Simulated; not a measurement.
# Rb2Sb3: one candidate structure, part 3 of 3

Aim: relax Rb2Sb3 from this start, Mg3P2 type (Pn-3m, No. 224), and see where it ends.

DFT PBE, scalar-relativistic, plane waves, PAW. The steps go on from the part before.

## Step 4: Full relaxation

input.yaml

```yaml
crystal:
  lattice:
    - [7.9126046467, 0.0, 0.0]
    - [0.0, 7.9126046467, 0.0]
    - [0.0, 0.0, 7.9126046467]
  atoms:
    - { symbol: Rb, position: [0.25, 0.25, 0.25] }
    - { symbol: Rb, position: [0.25, 0.75, 0.75] }
    - { symbol: Rb, position: [0.75, 0.75, 0.25] }
    - { symbol: Rb, position: [0.75, 0.25, 0.75] }
    - { symbol: Sb, position: [0.0, 0.5, 0.5] }
    - { symbol: Sb, position: [0.0, 0.5, 0.0] }
    - { symbol: Sb, position: [0.5, 0.0, 0.5] }
    - { symbol: Sb, position: [0.0, 0.0, 0.5] }
    - { symbol: Sb, position: [0.5, 0.0, 0.0] }
    - { symbol: Sb, position: [0.5, 0.5, 0.0] }
basis:
  ecutwfc: 420
kpoints:
  mp_grid: { grid: [6, 6, 6] }
hamiltonian:
  xc: pbe
scf:
  occupations: { method: gaussian, width: 0.1 }
output:
  forces: true
  stress: true
  eigenvalues: true
relax:
  adjacent_minimum: "off"
  f_tol: 0.01
  max_steps: 80
  cell: { stress_tol: 0.05 }
```

Command:

```console
dft run input.yaml --threads 1 --pin off --max-ram 2560MiB --backend cpu --events-out ev --progress --plain --runs-dir out
```

The program printed:

```text
Warning: RAYON_NUM_THREADS=1 ignored (pool sized by the plan → 1); use --threads N
Engine: dft, x86_64-unknown-linux-gnu
Pseudopotentials: kind: paw
Pseudopotential: Rb, paw, valence charge 9, recommended cutoff 420 eV (normal), Rb.paw
Pseudopotential: Sb, paw, valence charge 15, recommended cutoff 420 eV (normal), Sb.paw
Functional definition: PBE
  parameter kappa = 0.804
  parameter beta = 0.06672455060314922
  exchange = pbe_x(kappa = kappa, mu = beta*pi^2/3)
  correlation = pbe_c(beta = beta)
Crystal: 10 atoms, lattice volume = 495.403 Å³
Basis set: ecut = 420 eV, 9771 PW (Γ), exchange–correlation on 108×108×108 points (8 copies of the dense FFT grid, shifted against one another)
Bands: 76, of which v1, the nominal top of the filled ones, is band 63 counted from 1 (62 counted from 0)
Symmetry: 48 space group operations
Space group: Pn-3m (ITA 224), of the structure as read, at distance tolerance 7.9e-5 Å
k-points: 20 of 216
Non-local potential: Rb, projectors of the file, l = 0: 3, l = 1: 2, l = 2: 2
Non-local potential: Sb, projectors of the file, l = 0: 2, l = 1: 2, l = 2: 2, l = 3: 2
PAW form: soft (Blöchl's): semilocal exchange-correlation on the pseudo side does not see the compensation charge
PAW one-centre angular grid: Rb, 110 points (default); XC on 64 Gauss nodes
PAW one-centre angular grid: Sb, 590 points (default); XC on 64 Gauss nodes
Initial density: superposition of atomic densities (neutral atoms: chi_scale 0, normalization atom), corrected by the library's trained network
Initial wavefunctions: pseudopotential atomic-orbital guess
Functional: x = pbe(κ = 0.804, μ = 0.2195149727645171), c = pbe(β = 0.06672455060314922)
SCF iter   1: F=—  HF=-51970.727519 eV  |F-HF|=—  |Δ(HF+E_count)|=         —  Δρ=3.39e-3  dr2=9.49e-2  ethr=1.77e-3  ⟨swp⟩=9.8  Hψ=6421  notcnv=0  defer=21
preconditioner: auto → LDOS  [metal: Δε(μ)=0.005 eV  Ē_g=8.847 eV  σ=0.100 eV  W_gap=0.03  n_scr=80 (ndim 8)  ℏωp=12.7 eV  f_vac=0.178  D(μ)=24.08/eV (n_scr^D=202)  β→1.0]
SCF iter   2: F=—  HF=-51970.704478 eV  |F-HF|=—  |Δ(HF+E_count)|=   2.30e-2  Δρ=1.86e-3  dr2=1.85e-2  ethr=7.53e-5  ⟨swp⟩=2.6  Hψ=2881  notcnv=0  defer=80
SCF iter   3: F=—  HF=-51970.702691 eV  |F-HF|=—  |Δ(HF+E_count)|=   1.79e-3  Δρ=3.00e-4  dr2=7.04e-4  ethr=1.47e-5  ⟨swp⟩=2.0  Hψ=1770  notcnv=0  defer=80
SCF iter   4: F=—  HF=-51970.702898 eV  |F-HF|=—  |Δ(HF+E_count)|=   2.07e-4  Δρ=1.16e-4  dr2=8.98e-5  ethr=5.59e-7  ⟨swp⟩=2.0  Hψ=1815  notcnv=0  defer=80
SCF iter   5: F=—  HF=-51970.703125 eV  |F-HF|=—  |Δ(HF+E_count)|=   2.28e-4  Δρ=4.54e-5  dr2=1.82e-5  ethr=7.13e-8  ⟨swp⟩=2.0  Hψ=2707  notcnv=0  defer=80
SCF iter   6: F=—  HF=-51970.703127 eV  |F-HF|=—  |Δ(HF+E_count)|=   1.17e-6  Δρ=2.04e-5  dr2=2.94e-6  ethr=1.45e-8  ⟨swp⟩=2.0  Hψ=1783  notcnv=0  defer=80
SCF iter   7: F=—  HF=-51970.703126 eV  |F-HF|=—  |Δ(HF+E_count)|=   2.53e-7  Δρ=5.75e-6  dr2=1.51e-7  ethr=2.33e-9  ⟨swp⟩=2.0  Hψ=2090  notcnv=0  defer=80
SCF iter   8: F=-51970.703126 eV  HF=-51970.703126 eV  |F-HF|=3.13e-9  |Δ(HF+E_count)|=   5.33e-8  Δρ=8.56e-7  dr2=4.36e-9  ethr=7.94e-11  ⟨swp⟩=12.4  Hψ=6765  notcnv=0
SCF 1 converged in 8 iterations: F = -51970.703126 eV  dr2 = 4.36e-9
relax step   1: F+E_penalty+E_count = -51970.70312631 eV  Δ(F+E_penalty+E_count) = +0.000e0 eV  max|allowed force component| = 6.881e-18 eV/Å  Δτ_max = 0.0000 Å  P = +0.135 GPa  Ω = 495.403 Å³  (8 SCF iters, dr2 threshold 1.00e-7 eV, accepted)
Crystal: 10 atoms, lattice volume = 498.252 Å³
Initial density: handed on by an earlier stage of this run
Initial wavefunctions: those handed on with the density
iter 1 solved again at ethr=8.99e-8 eV; its pass at ethr=3.10e-3 eV (dr2=1.13e-4 eV) is discarded
SCF iter   1: F=—  HF=-51970.704444 eV  |F-HF|=—  |Δ(HF+E_count)|=         —  Δρ=6.68e-5  dr2=5.64e-5  ethr=8.99e-8  ⟨swp⟩=3.1  Hψ=7077  notcnv=0
preconditioner: auto → LDOS  [metal: Δε(μ)=0.004 eV  Ē_g=8.839 eV  σ=0.100 eV  W_gap=0.03  n_scr=80 (ndim 8)  ℏωp=12.7 eV  f_vac=0.180  D(μ)=23.85/eV (n_scr^D=202)  β→1.0]
SCF iter   2: F=—  HF=-51970.704375 eV  |F-HF|=—  |Δ(HF+E_count)|=   6.84e-5  Δρ=3.41e-5  dr2=9.52e-6  ethr=4.48e-8  ⟨swp⟩=3.0  Hψ=2967  notcnv=0
SCF iter   3: F=—  HF=-51970.704688 eV  |F-HF|=—  |Δ(HF+E_count)|=   3.13e-4  Δρ=2.18e-5  dr2=3.99e-6  ethr=7.56e-9  ⟨swp⟩=2.0  Hψ=2804  notcnv=0
SCF iter   4: F=—  HF=-51970.704687 eV  |F-HF|=—  |Δ(HF+E_count)|=   9.73e-7  Δρ=5.24e-6  dr2=2.16e-7  ethr=3.16e-9  ⟨swp⟩=2.0  Hψ=2805  notcnv=0
SCF iter   5: F=-51970.704688 eV  HF=-51970.704688 eV  |F-HF|=3.83e-9  |Δ(HF+E_count)|=   1.94e-7  Δρ=1.49e-6  dr2=1.74e-8  ethr=3.59e-11  ⟨swp⟩=7.7  Hψ=6213  notcnv=0
SCF 2 converged in 5 iterations: F = -51970.704688 eV  dr2 = 1.74e-8
relax step   2: F+E_penalty+E_count = -51970.70468758 eV  Δ(F+E_penalty+E_count) = -1.561e-3 eV  max|allowed force component| = 4.337e-18 eV/Å  Δτ_max = 0.0000 Å  P = +0.063 GPa  Ω = 498.252 Å³  energy of the carried Pulay correction = -1.908e-4 eV  (5 SCF iters, dr2 threshold 4.52e-8 eV, accepted)
Crystal: 10 atoms, lattice volume = 500.781 Å³
Basis set: ecut = 420 eV, 9795 PW (Γ), exchange–correlation on 108×108×108 points (8 copies of the dense FFT grid, shifted against one another)
iter 1 solved again at ethr=6.92e-8 eV; its pass at ethr=3.10e-3 eV (dr2=8.72e-5 eV) is discarded
SCF iter   1: F=—  HF=-51970.704784 eV  |F-HF|=—  |Δ(HF+E_count)|=         —  Δρ=5.91e-5  dr2=4.55e-5  ethr=6.92e-8  ⟨swp⟩=3.0  Hψ=7107  notcnv=0
preconditioner: auto → LDOS  [metal: Δε(μ)=0.004 eV  Ē_g=8.833 eV  σ=0.100 eV  W_gap=0.02  n_scr=80 (ndim 8)  ℏωp=12.6 eV  f_vac=0.181  D(μ)=23.95/eV (n_scr^D=202)  β→1.0]
SCF iter   2: F=—  HF=-51970.704709 eV  |F-HF|=—  |Δ(HF+E_count)|=   7.42e-5  Δρ=3.08e-5  dr2=7.77e-6  ethr=3.61e-8  ⟨swp⟩=3.0  Hψ=2967  notcnv=0
SCF iter   3: F=—  HF=-51970.705024 eV  |F-HF|=—  |Δ(HF+E_count)|=   3.14e-4  Δρ=1.97e-5  dr2=3.32e-6  ethr=6.17e-9  ⟨swp⟩=2.0  Hψ=2804  notcnv=0
SCF iter   4: F=—  HF=-51970.705023 eV  |F-HF|=—  |Δ(HF+E_count)|=   8.23e-7  Δρ=4.74e-6  dr2=1.78e-7  ethr=2.64e-9  ⟨swp⟩=2.0  Hψ=2805  notcnv=0
SCF iter   5: F=—  HF=-51970.705023 eV  |F-HF|=—  |Δ(HF+E_count)|=   1.60e-7  Δρ=1.34e-6  dr2=1.46e-8  ethr=1.42e-10  ⟨swp⟩=2.0  Hψ=2143  notcnv=0
SCF iter   6: F=-51970.705023 eV  HF=-51970.705023 eV  |F-HF|=1.31e-10  |Δ(HF+E_count)|=   6.07e-9  Δρ=4.13e-7  dr2=2.46e-9  ethr=7.85e-12  ⟨swp⟩=6.6  Hψ=5634  notcnv=0
SCF 3 converged in 6 iterations: F = -51970.705023 eV  dr2 = 2.46e-9
relax step   3: F+E_penalty+E_count = -51970.70502320 eV  Δ(F+E_penalty+E_count) = -3.356e-4 eV  max|allowed force component| = 6.910e-18 eV/Å  Δτ_max = 0.0000 Å  P = +0.001 GPa  Ω = 500.781 Å³  energy of the carried Pulay correction = -3.592e-4 eV  (6 SCF iters, dr2 threshold 9.89e-9 eV, accepted)
Initial wavefunctions: pseudopotential atomic-orbital guess (no wavefunctions were taken with the density)
iter 1 solved again at ethr=3.41e-7 eV; its pass at ethr=3.10e-3 eV (dr2=4.30e-4 eV) is discarded
SCF iter   1: F=—  HF=-51970.705109 eV  |F-HF|=—  |Δ(HF+E_count)|=         —  Δρ=5.40e-6  dr2=1.90e-8  ethr=3.41e-7  ⟨swp⟩=5.0  Hψ=11527  notcnv=0
eigensolver tolerance schedule: the retry pair's looser diagonalisation over-reported the residual by 22591.22 of it (diagonalisation noise at an unbounded share of the residual, at the tolerance the schedule requests for it); recorded, not acted on — ethr = c·dr2/N_el stays at c = 1.0e-1
preconditioner: auto → LDOS  [metal: Δε(μ)=0.004 eV  Ē_g=8.834 eV  σ=0.100 eV  W_gap=0.02  n_scr=80 (ndim 8)  ℏωp=12.6 eV  f_vac=0.180  D(μ)=23.95/eV (n_scr^D=202)  β→1.0]
SCF iter   2: F=—  HF=-51970.705365 eV  |F-HF|=—  |Δ(HF+E_count)|=   2.56e-4  Δρ=7.15e-7  dr2=2.22e-9  ethr=1.51e-11  ⟨swp⟩=3.3  Hψ=3464  notcnv=0
SCF iter   3: F=—  HF=-51970.705365 eV  |F-HF|=—  |Δ(HF+E_count)|=  1.46e-10  Δρ=2.31e-7  dr2=2.38e-10  ethr=1.76e-12  ⟨swp⟩=2.0  Hψ=2805  notcnv=0
SCF iter   4: F=-51970.705365 eV  HF=-51970.705365 eV  |F-HF|=2.91e-11  |Δ(HF+E_count)|=  1.46e-11  Δρ=9.27e-8  dr2=7.69e-11  ethr=1.00e-12  ⟨swp⟩=8.9  Hψ=6349  notcnv=0
SCF 4 converged in 4 iterations: F = -51970.705365 eV  dr2 = 7.69e-11
relax step   4: F+E_penalty+E_count = -51970.70536470 eV  Δ(F+E_penalty+E_count) = -3.415e-4 eV  max|allowed force component| = 8.059e-18 eV/Å  Δτ_max = 0.0000 Å  P = +0.001 GPa  Ω = 500.781 Å³  stress off target by 8.11e-4 GPa  SCF on the basis re-selected at this cell (its energy is not comparable with the rows above)  (4 SCF iters)
basis re-selected at this cell: Δ(F+E_penalty+E_count) = -3.415e-4 eV, ΔP = -0.000 GPa vs the last step (what re-selecting the basis moved, of the pressure what is left beyond the Pulay correction that the steps carried, after the strain that the cell walked since its last selection, with what the two solves' SCF thresholds leave and, on support functions, any second-order correction that the steps lacked; it is no measure of the basis error at this ecutwfc). This SCF's stress stands 8.11e-4 GPa from its target on what of the cell is left free (relax.cell.stress_tol is 5.00e-2 GPa) and its largest allowed force component is 8.06e-18 eV/Å (relax.f_tol is 1.00e-2 eV/Å): within both
SCF converged after 4 iterations
Free energy (F): -51970.705365 eV
Harris-Foulkes:  -51970.705365 eV  (|F-HF|=2.91e-11)
Internal energy: -51970.585623 eV  (E = F + TS)
E sigma→0 (E₀):  -51970.645494 eV
Entropy (-TS):   -0.119742 eV (-11.974 meV/atom)
Fermi energy:    3.355694 eV
--- Per-component energies (eV) ---
  E_band       = -1856.468110
  E_kinetic    = 2004.912997
  E_local      = -15364.524940  (includes V_loc(G=0)·N_el)
  E_nonlocal   = 2862.643481
  E_hartree    = 6430.763826
  E_xc         = -1344.526874
  E_vxc        = -1113.370004  (∫ρ·V_xc dr)
  E_paw        = -37920.013729  (= ΣΔE_a)
  E_vpaw       = -3107.656224  (= ΣTr[D̂ρ^β])
  E_aug_tail   = -0.000012  (compensation charges beyond the density's cutoff)
  E_ewald      = -8639.840372
  E_smearing   = -0.119742  (= −TS)
  E_closure    = -0.000000  (closes the sum)
  Σ components = -51970.705365   (vs F -51970.705365, Δ=0.00e0)
--- Forces (eV/Å), atoms counted from 1 ---
  atom   1  Rb    -0.00000000    -0.00000000     0.00000000
  atom   2  Rb     0.00000000    -0.00000000    -0.00000000
  atom   3  Rb    -0.00000000     0.00000000     0.00000000
  atom   4  Rb     0.00000000     0.00000000     0.00000000
  atom   5  Sb    -0.00000000    -0.00000000    -0.00000000
  atom   6  Sb     0.00000000    -0.00000000    -0.00000000
  atom   7  Sb     0.00000000     0.00000000     0.00000000
  atom   8  Sb     0.00000000     0.00000000     0.00000000
  atom   9  Sb    -0.00000000     0.00000000     0.00000000
  atom  10  Sb    -0.00000000    -0.00000000    -0.00000000
  max |Σ_I F_I| component: 1.81e-18 eV/Å
--- Stress (GPa, compression-positive) ---
        0.000811       0.000000      -0.000000
        0.000000       0.000811       0.000000
       -0.000000       0.000000       0.000811
  P = ⅓ Tr σ = 0.0008 GPa (0.008 kbar)
--- Band table (eV; the first three rows and the last of 20) ---
  k-point 0: bands = ["-25.0507", "-25.0507", "-25.0507", "-25.0502", "-25.0502", "-25.0502", "-25.0479", "-25.0440", "-25.0440", "-25.0360", "-25.0360", "-25.0317", "-24.9577", "-24.9577", "-24.9577", "-24.9567", "-24.9567", "-24.9567", "-24.9566", "-24.9566", "-24.9566", "-24.9564", "-24.9564", "-24.9564", "-24.9221", "-24.9206", "-24.9206", "-24.9180", "-24.9180", "-24.9169", "-23.0685", "-23.0638", "-23.0638", "-23.0638", "-7.5998", "-7.5998", "-7.3273", "-7.3273", "-7.3273", "-7.3108", "-7.2954", "-7.2954", "-7.2954", "-7.2263", "-7.2263", "-7.2263", "-5.2991", "-4.3922", "-4.3922", "-4.3680", "-4.3680", "-3.9078", "1.3475", "1.3475", "1.3475", "2.2075", "2.2075", "2.2075", "3.0174", "3.0174", "3.0174", "3.4316", "3.4316", "3.4316", "4.8651", "4.8651", "4.8651", "5.2474", "5.2474", "5.2474", "6.0899", "7.2288", "7.2292", "7.2292", "7.2292", "8.2440"]
  k-point 1: bands = ["-25.0507", "-25.0507", "-25.0507", "-25.0503", "-25.0502", "-25.0502", "-25.0475", "-25.0442", "-25.0435", "-25.0365", "-25.0358", "-25.0321", "-24.9577", "-24.9577", "-24.9576", "-24.9567", "-24.9567", "-24.9567", "-24.9567", "-24.9566", "-24.9566", "-24.9564", "-24.9564", "-24.9564", "-24.9220", "-24.9207", "-24.9204", "-24.9182", "-24.9179", "-24.9170", "-23.0682", "-23.0641", "-23.0638", "-23.0638", "-7.5831", "-7.5826", "-7.3468", "-7.3257", "-7.3257", "-7.3203", "-7.3059", "-7.2965", "-7.2965", "-7.2337", "-7.2270", "-7.2270", "-5.2369", "-4.4500", "-4.3911", "-4.3703", "-4.3432", "-3.9521", "1.3962", "1.3962", "1.5231", "2.1479", "2.1479", "2.3380", "3.0202", "3.0202", "3.0517", "3.3529", "3.3949", "3.3949", "4.5924", "4.8088", "4.8894", "4.8894", "5.2349", "5.2349", "6.2506", "7.2377", "7.3448", "7.4112", "7.4112", "8.2991"]
  k-point 2: bands = ["-25.0508", "-25.0508", "-25.0506", "-25.0504", "-25.0501", "-25.0501", "-25.0466", "-25.0447", "-25.0420", "-25.0380", "-25.0352", "-25.0330", "-24.9578", "-24.9578", "-24.9574", "-24.9569", "-24.9567", "-24.9567", "-24.9566", "-24.9566", "-24.9566", "-24.9565", "-24.9564", "-24.9564", "-24.9217", "-24.9209", "-24.9200", "-24.9187", "-24.9178", "-24.9173", "-23.0673", "-23.0649", "-23.0638", "-23.0638", "-7.5355", "-7.5351", "-7.3990", "-7.3850", "-7.3220", "-7.3220", "-7.2993", "-7.2993", "-7.2920", "-7.2511", "-7.2283", "-7.2283", "-5.0690", "-4.6135", "-4.3879", "-4.3761", "-4.2734", "-4.0554", "1.5284", "1.5284", "1.9942", "1.9942", "2.0040", "2.7138", "3.0206", "3.0206", "3.1233", "3.1634", "3.3307", "3.3307", "3.9702", "3.9989", "4.9443", "4.9443", "5.2070", "5.2070", "6.6417", "7.3006", "7.5447", "7.8797", "7.8797", "8.2961"]
  k-point 19: bands = ["-25.0517", "-25.0503", "-25.0503", "-25.0501", "-25.0501", "-25.0500", "-25.0398", "-25.0398", "-25.0398", "-25.0398", "-25.0398", "-25.0398", "-24.9577", "-24.9577", "-24.9577", "-24.9568", "-24.9568", "-24.9568", "-24.9566", "-24.9566", "-24.9566", "-24.9565", "-24.9565", "-24.9565", "-24.9195", "-24.9195", "-24.9195", "-24.9194", "-24.9194", "-24.9194", "-23.0652", "-23.0652", "-23.0652", "-23.0640", "-7.5398", "-7.5398", "-7.5398", "-7.2994", "-7.2994", "-7.2994", "-7.2971", "-7.2971", "-7.2675", "-7.2283", "-7.2283", "-7.2283", "-4.7337", "-4.7337", "-4.7337", "-4.2667", "-4.2667", "-4.2667", "2.4120", "2.6710", "2.7609", "2.7609", "2.7609", "2.9537", "2.9537", "2.9537", "3.0347", "3.0347", "3.2492", "3.2492", "3.2492", "3.4671", "3.4671", "3.4671", "3.7361", "3.7361", "7.8744", "7.8744", "7.8744", "7.9622", "8.4491", "8.4491"]
--- Relaxed structure (3 steps of the walk, 3 accepted, 1 SCFs on fresh bases) ---
  F+E_penalty+E_count = -51970.70536470 eV   max|allowed force component| = 8.059e-18 eV/Å   (the final SCF, on the basis selected at the relaxed cell)
  cell:  # Å, volume = 500.7811 Å³
    - [7.941136290417281, -4.413589455887415e-34, 0.0]
    - [-4.413589455887415e-34, 7.941136290417281, 0.0]
    - [1.2839532962581572e-34, 0.0, 7.941136290417281]
  atoms:
    - { symbol: Rb, position: [0.25, 0.25, 0.25] }
    - { symbol: Rb, position: [0.25, 0.75, 0.75] }
    - { symbol: Rb, position: [0.75, 0.75, 0.25] }
    - { symbol: Rb, position: [0.75, 0.25, 0.75] }
    - { symbol: Sb, position: [-2.8095614725326436e-36, 0.5, 0.5] }
    - { symbol: Sb, position: [-3.79995962274861e-36, 0.5, -7.268650872212981e-35] }
    - { symbol: Sb, position: [0.5, -1.0125830687807986e-36, 0.5] }
    - { symbol: Sb, position: [1.0929241667263197e-35, 5.1358086477599e-36, 0.5] }
    - { symbol: Sb, position: [0.5, -1.963365292988125e-36, 9.363699503253821e-35] }
    - { symbol: Sb, position: [0.5, 0.5, -2.0750822043324836e-36] }
```

Run time: 2.2 min. Hardware: 1 thread of AMD EPYC 7B13 (Zen 3), shared host; peak memory 0.99 GiB.

The steps of the relaxation:

```csv
step,energy from step 1 (eV/cell),largest force component (eV/Å),pressure (GPa),volume (Å³)
1,0.0000,0.0000,0.13,495.40
2,-0.0016,0.0000,0.06,498.25
3,-0.0019,0.0000,0.00,500.78
4,-0.0022,0.0000,0.00,500.78
```

Step 1 is the start. Step 4 repeats the geometry before it on a plane-wave basis chosen anew for that cell, so its energy need not be comparable with the rows above.

|  | before | after | change |
| --- | --- | --- | --- |
| a (Å) | 7.913 | 7.941 | +0.4 % |
| b (Å) | 7.913 | 7.941 | +0.4 % |
| c (Å) | 7.913 | 7.941 | +0.4 % |
| volume (Å³/atom) | 49.54 | 50.08 | +1.1 % |
| shortest distance (Å) | 3.426 | 3.439 | +0.4 % |
| space group (0.01 Å) | Pn-3m | Pn-3m | same |

The run keeps the 48 symmetry operations of the start, so it could not have lowered the symmetry.

## Step 5: Results

The summary covers parts 1 to 3. Changes of volume or cell count from the first structure of part 1.

Formation energies count from the elements, computed with the same settings in runs not shown here.

| quantity | value |
| --- | --- |
| cell | a = 7.941 Å, b = 7.941 Å, c = 7.941 Å, α = 90.00°, β = 90.00°, γ = 90.00° |
| space group | Pn-3m (No. 224) |
| volume | 50.08 Å³/atom |
| gap on the mesh | none (metal) |
| formation energy from the elements | +0.568 eV/atom |

**Reading.** The space group stayed Pn-3m, and from the first guess the volume went from 38.02 to 50.08 Å³/atom. The formation energy of +0.57 eV/atom is positive, so the elements lie lower than this structure; another structure of the compound can lie lower. The runs treat Sb without spin-orbit coupling.
